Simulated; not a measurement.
# PtSe2 (1T monolayer type, one sheet): Wannier functions and tight-binding models, part 3 of 4

Aim: build maximally localised Wannier functions for PtSe2 (1T monolayer type, one sheet) from several sets of trial orbitals, and check spreads and centres, and how well the models interpolate the bands. The runs, in order: PBE, anion s p, 6×6×1; PBE, anion s p, 12×12×1; PBE, anion p, 6×6×1; PBE, metal d and anion p, 6×6×1; PBE, metal d and anion p, disentangled, 6×6×1; PBE, metal d, 6×6×1; r2SCAN, anion s p, 6×6×1; r2SCAN, metal d, 6×6×1; PBE with spin-orbit coupling, anion s p, 6×6×1; PBE with spin-orbit coupling, anion p, 6×6×1 (level, trial orbitals, Wannier mesh).

Plane waves, PAW; one sheet in a cell with vacuum, so ε is a mean over the cell's height; no spin-orbit coupling unless a run is so named. Earlier steps stand in the parts before.

## 6. PBE, metal d and anion p, disentangled, 6×6×1

Contents of input.yaml:

```yaml
crystal:
  lattice:
    - [3.7027862523, 0.0, 0.0]
    - [-1.8513931261, 3.2067069593, 0.0]
    - [0.0, 0.0, 30.0620632936]
  atoms:
    - { symbol: Pt, position: [0.0, 0.0, 0.2993806484] }
    - { symbol: Se, position: [0.3333333333, 0.6666666667, 0.3432360092] }
    - { symbol: Se, position: [0.6666666667, 0.3333333333, 0.2555252876] }
  periodic: [true, true, false]
kpoints:
  mp_grid: { grid: [6, 6, 1] }
  band_path:
    path:
      - [0, 0, 0]
      - [0.5, 0, 0]
      - [0.3333333333333, 0.3333333333333, 0]
      - [0, 0, 0]
    npoints: 10
hamiltonian:
  xc: pbe
scf:
  occupations: { method: fixed }
  n_extra_bands: 11
output:
  forces: false
  stress: false
  eigenvalues: true
  wannier:
    kmesh: [6, 6, 1]
    projections: [{ species: Pt, l: d, shell: 5 }, { species: Se, l: p, shell: 4 }]
    minimise: true
    write_hr: true
    conv_tol: 1.0e-08
    max_iter: 3000
    disentanglement: { window: [-15.67, 4.99], frozen_window: [-11.67, -3.01] }
  write_density: true
  write_potential: true
  elf: true
  volumetric_format: npy
```

Launch:

```sh
$ dft run input.yaml --threads 4 --pin off --max-ram 5529MiB --backend cpu --events-out ev --progress --plain --runs-dir out
```

What it wrote:

```text
Warning: RAYON_NUM_THREADS=4 ignored (pool sized by the plan → 4); use --threads N
scf.n_extra_bands = 11 over 25 filled bands (N_el = 50.0): the run solves 36 bands
Engine: dft, aarch64-unknown-linux-gnu
Pseudopotentials: kind: paw
Pseudopotential: Pt, paw, valence charge 18, recommended cutoff 420 eV (normal), Pt.paw
Pseudopotential: Se, paw, valence charge 16, recommended cutoff 420 eV (normal), Se.paw
Functional definition: PBE
  parameter kappa = 0.804
  parameter beta = 0.06672455060314922
  exchange = pbe_x(kappa = kappa, mu = beta*pi^2/3)
  correlation = pbe_c(beta = beta)
Crystal: 3 atoms, lattice volume = 356.949 Å³
Basis set: ecut = 420 eV, 7025 PW (Γ)
Bands: 36, of which v1, the nominal top of the filled ones, is band 25 counted from 1 (24 counted from 0)
Symmetry: 12 space group operations
Space group: P-3m1 (ITA 164), of the structure as read, at distance tolerance 7.1e-5 Å
k-points: 7 of 36
Non-local potential: Pt, projectors of the file, l = 0: 3, l = 1: 2, l = 2: 2, l = 3: 1
Non-local potential: Se, projectors of the file, l = 0: 2, l = 1: 2, l = 2: 3, l = 3: 1
PAW form: soft (Blöchl's): semilocal exchange-correlation on the pseudo side does not see the compensation charge
PAW one-centre angular grid: Pt, 590 points (default); XC on 64 Gauss nodes
PAW one-centre angular grid: Se, 590 points (default); XC on 64 Gauss nodes
Initial density: superposition of atomic densities (neutral atoms: chi_scale 0, normalization atom), corrected by the library's trained network
Initial wavefunctions: pseudopotential atomic-orbital guess
Functional: x = pbe(κ = 0.804, μ = 0.2195149727645171), c = pbe(β = 0.06672455060314922)
SCF iter   1: F=—  HF=-23462.351982 eV  |F-HF|=—  |Δ(HF+E_count)|=         —  Δρ=1.40e-3  dr2=7.00e-3  ethr=1.77e-3  ⟨swp⟩=6.6  Hψ=1036  notcnv=0  defer=62
preconditioner: auto → Resta (q_TF=auto, 1.966 Å⁻¹)  ε∞=1.6  [insulator: Δε(μ)=1.666 eV  Ē_g=11.513 eV  n_scr=24 (ndim 8)  ℏωp=9.2 eV  f_vac=0.791  ε∞_Penn≈1.6  vacuum switching on, ρ_ref=9.6e-3 e/Å³]
SCF iter   2: F=—  HF=-23462.345803 eV  |F-HF|=—  |Δ(HF+E_count)|=   6.18e-3  Δρ=9.14e-4  dr2=5.40e-3  ethr=1.40e-5  ⟨swp⟩=4.0  Hψ=654  notcnv=0  defer=63
SCF iter   3: F=—  HF=-23462.345062 eV  |F-HF|=—  |Δ(HF+E_count)|=   7.41e-4  Δρ=4.33e-4  dr2=4.55e-4  ethr=1.08e-5  ⟨swp⟩=2.9  Hψ=310  notcnv=0  defer=63
SCF iter   4: F=—  HF=-23462.345245 eV  |F-HF|=—  |Δ(HF+E_count)|=   1.83e-4  Δρ=9.11e-5  dr2=1.27e-5  ethr=9.10e-7  ⟨swp⟩=3.1  Hψ=383  notcnv=0  defer=63
SCF iter   5: F=—  HF=-23462.345376 eV  |F-HF|=—  |Δ(HF+E_count)|=   1.31e-4  Δρ=2.00e-5  dr2=7.31e-7  ethr=2.55e-8  ⟨swp⟩=3.9  Hψ=542  notcnv=0  defer=63
SCF iter   6: F=-23462.345378 eV  HF=-23462.345378 eV  |F-HF|=1.35e-8  |Δ(HF+E_count)|=   1.88e-6  Δρ=2.64e-6  dr2=3.12e-8  ethr=2.00e-10  ⟨swp⟩=24.7  Hψ=2007  notcnv=0
the search or the solves at the SCF's close seem to have found levels that the self-consistency loop had missed (the run counts 1). By its estimate they hold under 1e-12 electrons; where the run keeps them, the occupations were computed again with them
SCF 1 converged in 6 iterations: F = -23462.345378 eV  dr2 = 3.12e-8
NSCF: frozen V_eff on 31 k-points
NSCF: frozen V_eff on 10 k-points
the Wannier pass solved 10 of the 36 points of its mesh, and has the states at the others by symmetry: states obtained by the crystal's operations at points that were solved too leave a residual of 4.75e-13 eV (read by the count's bands and the next), within 6.67e-6 eV
NSCF: frozen V_eff on 10 k-points
the Wannier pass solved 10 of the 36 points of its mesh, and has the states at the others by symmetry: states obtained by the crystal's operations at points that were solved too leave a residual of 4.74e-13 eV (read by the count's bands and the next), within 6.67e-6 eV
WARN: The output density's exchange-correlation potential varies sharply where the density is thin. Do not read a vacuum level from v_tot or v_xc, or from such a field of the output density. On a cell that repeats whose density bears no net charge and no dipole along the vacuum's axis use v_es (v_loc + v_h of the components); under efield.dipole_correction with no amplitude use v_es + v_field, which holds any external_charges[].barrier, or the levels of the report's work_function block, which leave it out; under a non-zero efield.amplitude the vacuum is tilted and has no level; on a cell that repeats and bears such a dipole with no correction it is tilted too, and efield.dipole_correction with no amplitude gives each side of its ramp a level where efield: is served; in a cell that repeats whose density bears a net charge (total_charge, or a fill off its count) it is curved and has none; of a slab under crystal.periodic whose density bears no net charge use v_es, which has a level on each side, short of where the two are joined; of another it falls or rises all the way out and has none; of a slab beside external_charges read slab_vacuum_level instead, which it has where they leave it neutral. The grid or the basis barely resolves most such structure, and the values can differ between equally converged runs; as a rule a tighter scf.convergence.dr2_threshold does not remove it. Where the density itself ripples (under the LDA too) a higher basis.ecutwfc lessens it. The files hold the spikes' plane waves up to the density's cutoff. Files: v_tot_of_output_density and the like, and their columns of v_z.tsv (output.write_potential); v_xc_of_output_density and the like, and their columns of v_comp_z.tsv (output.write_potential_components). Measured: with its Gaussian average of σ = 0.25 Å subtracted twice, the exchange-correlation potential is over 0.1 eV at 1541 of the grid points where the equally averaged density (valence and model cores) is under 1e-3 e/Å³, and 0.820 eV at the most among them, at an averaged density of 4.1e-4 e/Å³. The input density's (outcome.potential() and, of a run that writes arrays, v_tot and v_xc) is over 0.1 eV, so measured, at 1558 points of its own thin density, 0.821 eV at the most. See output.write_potential in the manual, Limitations
SCF converged after 6 iterations
Free energy (F): -23462.345378 eV
Harris-Foulkes:  -23462.345378 eV  (|F-HF|=1.35e-8)
Internal energy: -23462.345378 eV  (E = F + TS)
E sigma→0 (E₀):  -23462.345378 eV
Fermi energy:    -5.666778 eV
--- Per-component energies (eV) ---
  E_band       = -1847.941266
  E_kinetic    = 873.769325
  E_local      = -124508.278030  (includes V_loc(G=0)·N_el)
  E_nonlocal   = -991.006590
  E_hartree    = 61564.698955
  E_xc         = -469.988536
  E_vxc        = -498.891853  (∫ρ·V_xc dr)
  E_paw        = -13277.671307  (= ΣΔE_a)
  E_vpaw       = 147.099637  (= ΣTr[D̂ρ^β])
  E_aug_tail   = -0.000980  (compensation charges beyond the density's cutoff)
  E_ewald      = 53346.131785
  E_smearing   = -0.000000  (= −TS)
  E_closure    = 0.000000  (closes the sum)
  Σ components = -23462.345378   (vs F -23462.345378, Δ=0.00e0)
--- Band table (eV; the first three rows and the last of 7) ---
  k-point 0: bands = ["-104.1447", "-58.3704", "-58.3704", "-58.3171", "-53.0389", "-53.0389", "-53.0371", "-53.0371", "-53.0037", "-53.0037", "-53.0008", "-53.0008", "-52.9888", "-52.9884", "-19.7488", "-17.9488", "-10.8432", "-10.8019", "-10.8019", "-8.5654", "-8.5654", "-6.9589", "-6.3307", "-5.6668", "-5.6668", "-2.6709", "-2.6709", "-1.1344 (-1.1344°)", "-0.4556 (-0.4584°)", "-0.0705 (-0.0805°?)", "0.2148", "0.5816", "0.9821", "1.9097", "2.2508", "2.7870"]
  k-point 1: bands = ["-104.1447", "-58.3731", "-58.3711", "-58.3169", "-53.0386", "-53.0385", "-53.0376", "-53.0371", "-53.0034", "-53.0032", "-53.0015", "-53.0009", "-52.9887", "-52.9883", "-19.4538", "-17.9664", "-10.8411", "-10.6360", "-10.5497", "-9.0559", "-8.7331", "-7.6575", "-5.9415", "-5.8640", "-5.7346", "-4.0134", "-2.9962", "-0.3403 (-0.3409°)", "-0.0407 (-0.0441°)", "0.6573", "0.7994", "0.9257", "1.4894", "2.0638", "2.3836", "3.0559"]
  k-point 2: bands = ["-104.1446", "-58.3785", "-58.3726", "-58.3165", "-53.0384", "-53.0382", "-53.0378", "-53.0371", "-53.0029", "-53.0027", "-53.0020", "-53.0013", "-52.9884", "-52.9883", "-18.7453", "-18.0145", "-11.1026", "-10.3977", "-10.2966", "-9.5865", "-8.6493", "-7.9941", "-7.0730", "-6.5083", "-6.2762", "-3.8554", "-3.0474", "-0.6730", "0.8403 (0.8400°)", "1.0835 (1.0816°)", "1.5319 (1.5176°?)", "2.0740", "2.1445", "3.0628", "3.3709", "4.1668"]
  k-point 6: bands = ["-104.1445", "-58.3781", "-58.3781", "-58.3162", "-53.0384", "-53.0380", "-53.0380", "-53.0368", "-53.0040", "-53.0019", "-53.0019", "-53.0012", "-52.9882", "-52.9882", "-18.0629", "-18.0629", "-10.9797", "-10.6094", "-10.6094", "-9.1569", "-9.1569", "-8.2222", "-7.9799", "-6.6514", "-6.6514", "-3.8697", "-3.8697", "0.4236", "2.4707", "2.4707", "3.1277 (3.1277°)", "3.3662 (3.3662°)", "3.8864", "3.8864", "4.8554", "4.8554"]
  ° read free of the cell's end (the report's vacuum.weakly_bound_levels)
  °? not known for the slab's own: over its row's bound_up_to_ev there, or no deeper under its free states than its continued_xc_part_ev in size
Wannier search: line search 1 of at most 3000: gauge-dependent spread (as the search counts it) 0.9005181 Å², largest recent change 1.9e-1 Å² and fall left 5.0e-5 Å² against conv_tol 1.0e-8 Å², 0 stops escaped
```

Wall time 14 s (4 threads of Arm Neoverse V1, shared host); peak memory 0.69 GiB.

The windows are typed on the program's own energy scale, on which the last band filled by count tops at -5.66 eV.

The head of wannier.spreads.toml:

```toml
omega_i_ang2 = 17.744142342416637
omega_d_ang2 = 0.009901954164963672
omega_od_ang2 = 0.889424027963063
omega_total_ang2 = 18.643468324544664
least_projectability = 0.6523893212931756
b_vectors_match_mmn = true
n_iter = 83
converged = true
rejected_fitted_steps = 2
dis_converged = true
dis_n_iter = 36
dis_n_moved = 0
dis_level_miss = 0.0021856166032848353
```

The functions (centres in Å, on-site energies from the top of the filled bands):

| n | x | y | z | spread (Å²) | on-site (eV) | nearest atoms | distance (Å) |
| --- | --- | --- | --- | --- | --- | --- | --- |
| 1 | 0.000 | 0.000 | 9.000 | 1.049 | -2.680 | Pt1 | 0.00 |
| 2 | 0.000 | 0.000 | 9.000 | 1.056 | -2.637 | Pt1 | 0.00 |
| 3 | 0.000 | 0.000 | 9.000 | 1.057 | -2.635 | Pt1 | 0.00 |
| 4 | 0.000 | 0.000 | 9.000 | 1.434 | -1.795 | Pt1 | 0.00 |
| 5 | 0.000 | 0.000 | 9.000 | 1.434 | -1.795 | Pt1 | 0.00 |
| 6 | 0.000 | 2.138 | 10.402 | 2.019 | -1.536 | Se2 | 0.08 |
| 7 | -0.046 | 2.188 | 10.206 | 2.145 | -2.026 | Se2 | 0.13 |
| 8 | 0.044 | 2.087 | 10.206 | 2.144 | -2.026 | Se2 | 0.13 |
| 9 | 1.851 | 1.069 | 7.598 | 2.019 | -1.536 | Se3 | 0.08 |
| 10 | 1.801 | 1.023 | 7.794 | 2.145 | -2.025 | Se3 | 0.13 |
| 11 | 1.900 | 1.115 | 7.794 | 2.144 | -2.027 | Se3 | 0.13 |

The largest hoppings ⟨m, 0|H|n, R⟩, one of each Hermitian pair (signs follow the phases of the functions):

| m | n | R | distance (Å) | t (eV) |
| --- | --- | --- | --- | --- |
| 5 | 10 | 0 0 0 | 2.40 | 1.374 |
| 11 | 4 | 1 1 0 | 2.42 | 1.292 |
| 4 | 8 | 0 0 0 | 2.41 | -1.278 |
| 7 | 5 | 0 1 0 | 2.40 | -1.053 |
| 8 | 5 | 1 1 0 | 2.44 | -1.045 |
| 7 | 4 | 0 1 0 | 2.40 | 0.985 |
| 5 | 9 | 0 0 0 | 2.56 | -0.927 |
| 4 | 6 | 0 0 0 | 2.56 | -0.923 |

Interpolated bands at the corners of the path, eV from the top of the filled bands (the lowest 3 left out):

| point | e4 | e5 | e6 | e7 | e8 | e9 | e10 | e11 |
| --- | --- | --- | --- | --- | --- | --- | --- | --- |
| Γ | -2.90 | -2.90 | -1.30 | -0.67 | 0.00 | 0.00 | 2.99 | 2.99 |
| M | -3.84 | -2.34 | -2.33 | -1.97 | -1.82 | -1.47 | 2.44 | 2.73 |
| K | -3.49 | -3.49 | -2.56 | -2.32 | -0.99 | -0.99 | 1.79 | 1.79 |
| Γ | -2.90 | -2.90 | -1.30 | -0.67 | 0.00 | 0.00 | 2.99 | 2.99 |

Along the path each interpolated band stays within 0.01, 0.01, 0.01, 0.01, 0.01, 0.01, 0.01, 0.01, 0.01, 0.06, 0.04 eV of the nearest computed level, from the lowest band up; bands outside the frozen window needn't match, and between the mesh's points a coarse mesh lets the others stray too.

## 7. PBE, metal d, 6×6×1

input.yaml, as its differences from that of step 6:

```diff
@@ -23,3 +23,3 @@
   occupations: { method: fixed }
-  n_extra_bands: 11
+  n_extra_bands: 6
 output:
@@ -30,3 +30,3 @@
     kmesh: [6, 6, 1]
-    projections: [{ species: Pt, l: d, shell: 5 }, { species: Se, l: p, shell: 4 }]
+    projections: [{ species: Pt, l: d, shell: 5 }]
     minimise: true
@@ -35,6 +35 @@
     max_iter: 3000
-    disentanglement: { window: [-15.67, 4.99], frozen_window: [-11.67, -3.01] }
-  write_density: true
-  write_potential: true
-  elf: true
-  volumetric_format: npy
```

Launch:

```sh
$ dft run input.yaml --threads 4 --pin off --max-ram 5529MiB --backend cpu --events-out ev --progress --plain --runs-dir out
```

What it wrote:

```text
Warning: RAYON_NUM_THREADS=4 ignored (pool sized by the plan → 4); use --threads N
scf.n_extra_bands = 6 over 25 filled bands (N_el = 50.0): the run solves 31 bands
[... 9 set-up lines as earlier in the session ...]
Crystal: 3 atoms, lattice volume = 356.949 Å³
Basis set: ecut = 420 eV, 7025 PW (Γ)
Bands: 31, of which v1, the nominal top of the filled ones, is band 25 counted from 1 (24 counted from 0)
[... 2 set-up lines as earlier in the session ...]
k-points: 7 of 36
[... 8 set-up lines as earlier in the session ...]
SCF iter   1: F=—  HF=-23462.352364 eV  |F-HF|=—  |Δ(HF+E_count)|=         —  Δρ=1.43e-3  dr2=7.44e-3  ethr=1.77e-3  ⟨swp⟩=6.4  Hψ=902  notcnv=0  defer=28
preconditioner: auto → Resta (q_TF=auto, 1.966 Å⁻¹)  ε∞=1.9  [insulator: Δε(μ)=1.666 eV  Ē_g=9.910 eV  n_scr=24 (ndim 8)  ℏωp=9.2 eV  f_vac=0.791  ε∞_Penn≈1.9  vacuum switching on, ρ_ref=7.1e-3 e/Å³]
SCF iter   2: F=—  HF=-23462.345802 eV  |F-HF|=—  |Δ(HF+E_count)|=   6.56e-3  Δρ=9.27e-4  dr2=5.37e-3  ethr=1.49e-5  ⟨swp⟩=4.0  Hψ=622  notcnv=0  defer=28
SCF iter   3: F=—  HF=-23462.345054 eV  |F-HF|=—  |Δ(HF+E_count)|=   7.48e-4  Δρ=4.22e-4  dr2=4.11e-4  ethr=1.07e-5  ⟨swp⟩=2.7  Hψ=295  notcnv=0  defer=28
SCF iter   4: F=—  HF=-23462.345257 eV  |F-HF|=—  |Δ(HF+E_count)|=   2.03e-4  Δρ=8.77e-5  dr2=1.56e-5  ethr=8.23e-7  ⟨swp⟩=3.0  Hψ=367  notcnv=0  defer=28
SCF iter   5: F=—  HF=-23462.345375 eV  |F-HF|=—  |Δ(HF+E_count)|=   1.19e-4  Δρ=2.54e-5  dr2=1.34e-6  ethr=3.12e-8  ⟨swp⟩=3.9  Hψ=473  notcnv=0  defer=28
SCF iter   6: F=—  HF=-23462.345377 eV  |F-HF|=—  |Δ(HF+E_count)|=   2.31e-6  Δρ=5.13e-6  dr2=2.21e-7  ethr=2.68e-9  ⟨swp⟩=3.9  Hψ=503  notcnv=0  defer=28
SCF iter   7: F=-23462.345378 eV  HF=-23462.345378 eV  |F-HF|=2.10e-8  |Δ(HF+E_count)|=   1.19e-7  Δρ=1.34e-6  dr2=9.48e-9  ethr=2.00e-10  ⟨swp⟩=19.7  Hψ=1274  notcnv=0
SCF 1 converged in 7 iterations: F = -23462.345378 eV  dr2 = 9.48e-9
NSCF: frozen V_eff on 31 k-points
NSCF: frozen V_eff on 10 k-points
the Wannier pass solved 10 of the 36 points of its mesh, and has the states at the others by symmetry: states obtained by the crystal's operations at points that were solved too leave a residual of 3.75e-13 eV (read by the count's bands and the next), within 6.67e-6 eV
SCF converged after 7 iterations
Free energy (F): -23462.345378 eV
Harris-Foulkes:  -23462.345378 eV  (|F-HF|=2.10e-8)
Internal energy: -23462.345378 eV  (E = F + TS)
E sigma→0 (E₀):  -23462.345378 eV
Fermi energy:    -5.666704 eV
--- Per-component energies (eV) ---
  E_band       = -1847.937922
  E_kinetic    = 873.768915
  E_local      = -124508.269049  (includes V_loc(G=0)·N_el)
  E_nonlocal   = -991.007140
  E_hartree    = 61564.690305
  E_xc         = -469.988416
  E_vxc        = -498.891703  (∫ρ·V_xc dr)
  E_paw        = -13277.670798  (= ΣΔE_a)
  E_vpaw       = 147.099113  (= ΣTr[D̂ρ^β])
  E_aug_tail   = -0.000980  (compensation charges beyond the density's cutoff)
  E_ewald      = 53346.131785
  E_smearing   = -0.000000  (= −TS)
  E_closure    = -0.000000  (closes the sum)
  Σ components = -23462.345378   (vs F -23462.345378, Δ=0.00e0)
--- Band table (eV; the first three rows and the last of 7) ---
  k-point 0: bands = ["-104.1446", "-58.3703", "-58.3703", "-58.3170", "-53.0388", "-53.0388", "-53.0371", "-53.0371", "-53.0037", "-53.0037", "-53.0008", "-53.0008", "-52.9888", "-52.9883", "-19.7487", "-17.9487", "-10.8432", "-10.8018", "-10.8018", "-8.5654", "-8.5654", "-6.9588", "-6.3307", "-5.6667", "-5.6667", "-2.6708", "-2.6708", "-1.1343 (-1.1344°)", "-0.4555 (-0.4583°)", "-0.0704", "0.2149"]
  k-point 1: bands = ["-104.1446", "-58.3730", "-58.3710", "-58.3168", "-53.0386", "-53.0385", "-53.0375", "-53.0371", "-53.0034", "-53.0031", "-53.0014", "-53.0009", "-52.9887", "-52.9883", "-19.4537", "-17.9663", "-10.8410", "-10.6359", "-10.5496", "-9.0558", "-8.7330", "-7.6574", "-5.9414", "-5.8639", "-5.7345", "-4.0134", "-2.9961", "-0.3403 (-0.3409°)", "-0.0406 (-0.0440°)", "0.6574", "0.7995"]
  k-point 2: bands = ["-104.1445", "-58.3784", "-58.3725", "-58.3164", "-53.0384", "-53.0381", "-53.0378", "-53.0371", "-53.0028", "-53.0027", "-53.0020", "-53.0013", "-52.9884", "-52.9883", "-18.7452", "-18.0144", "-11.1025", "-10.3976", "-10.2965", "-9.5865", "-8.6492", "-7.9941", "-7.0729", "-6.5082", "-6.2761", "-3.8553", "-3.0474", "-0.6730", "0.8404 (0.8401°)", "1.0835", "1.5320"]
  k-point 6: bands = ["-104.1444", "-58.3780", "-58.3780", "-58.3162", "-53.0384", "-53.0380", "-53.0380", "-53.0368", "-53.0039", "-53.0019", "-53.0019", "-53.0011", "-52.9882", "-52.9882", "-18.0628", "-18.0628", "-10.9796", "-10.6094", "-10.6094", "-9.1568", "-9.1568", "-8.2222", "-7.9798", "-6.6513", "-6.6513", "-3.8696", "-3.8696", "0.4236", "2.4707", "2.4707", "3.1278"]
  ° read free of the cell's end (the report's vacuum.weakly_bound_levels)
Wannier search: line search 1 of at most 3000: gauge-dependent spread (as the search counts it) 1.9943807 Å², largest recent change 1.5e-1 Å² and fall left 2.7e-4 Å² against conv_tol 1.0e-8 Å², 0 stops escaped
```

Wall time 5.8 s (4 threads of Arm Neoverse V1, shared host); peak memory 0.64 GiB.

wannier.win names the bands that the functions span: combinations of 17-23 (counted from 1; 25 are filled). Combinations are drawn from entangled bands, so such a model needn't follow any one band.

The head of wannier.spreads.toml:

```toml
omega_i_ang2 = 16.98052591101012
omega_d_ang2 = 0.00000000009776377792498049
omega_od_ang2 = 1.9353709567633233
omega_total_ang2 = 18.915896867871204
least_projectability = 0.5000273120155996
b_vectors_match_mmn = true
n_iter = 80
converged = true
rejected_fitted_steps = 1
```

The functions (centres in Å, on-site energies from the top of the filled bands):

| n | x | y | z | spread (Å²) | on-site (eV) | nearest atoms | distance (Å) |
| --- | --- | --- | --- | --- | --- | --- | --- |
| 1 | 0.000 | 0.000 | 9.000 | 3.732 | -3.675 | Pt1 | 0.00 |
| 2 | 0.000 | 0.000 | 9.000 | 3.866 | -4.071 | Pt1 | 0.00 |
| 3 | 0.000 | 0.000 | 9.000 | 3.866 | -4.071 | Pt1 | 0.00 |
| 4 | 0.000 | 0.000 | 9.000 | 3.732 | -3.674 | Pt1 | 0.00 |
| 5 | 0.000 | 0.000 | 9.000 | 3.721 | -3.648 | Pt1 | 0.00 |

The largest hoppings ⟨m, 0|H|n, R⟩, one of each Hermitian pair (signs follow the phases of the functions):

| m | n | R | distance (Å) | t (eV) |
| --- | --- | --- | --- | --- |
| 1 | 1 | 1 1 0 | 3.70 | -0.445 |
| 4 | 4 | 1 0 0 | 3.70 | -0.445 |
| 5 | 5 | 0 1 0 | 3.70 | -0.442 |
| 1 | 2 | 0 0 0 | 0.00 | -0.259 |
| 3 | 4 | 0 0 0 | 0.00 | 0.259 |
| 2 | 2 | 1 1 0 | 3.70 | 0.238 |
| 3 | 3 | 1 0 0 | 3.70 | 0.238 |
| 2 | 3 | 0 1 0 | 3.70 | 0.203 |
| 3 | 2 | 0 1 0 | 3.70 | 0.203 |
| 3 | 4 | 1 1 0 | 3.70 | 0.191 |
| 4 | 3 | 1 1 0 | 3.70 | 0.191 |
| 2 | 1 | 1 0 0 | 3.70 | -0.190 |
| 1 | 2 | 1 0 0 | 3.70 | -0.190 |
| 5 | 3 | 1 1 0 | 3.70 | 0.173 |

Interpolated bands at the corners of the path, eV from the top of the filled bands:

| point | e1 | e2 | e3 | e4 | e5 |
| --- | --- | --- | --- | --- | --- |
| Γ | -5.14 | -5.14 | -4.22 | -2.90 | -2.90 |
| M | -4.71 | -4.05 | -2.83 | -2.33 | -2.33 |
| K | -4.95 | -4.95 | -3.49 | -3.49 | -2.56 |
| Γ | -5.14 | -5.14 | -4.22 | -2.90 | -2.90 |

Along the path each interpolated band stays within 0.18, 0.34, 0.92, 0.46, 0.60 eV of the nearest computed level, from the lowest band up.

(Part 3 of 4 ends here.)
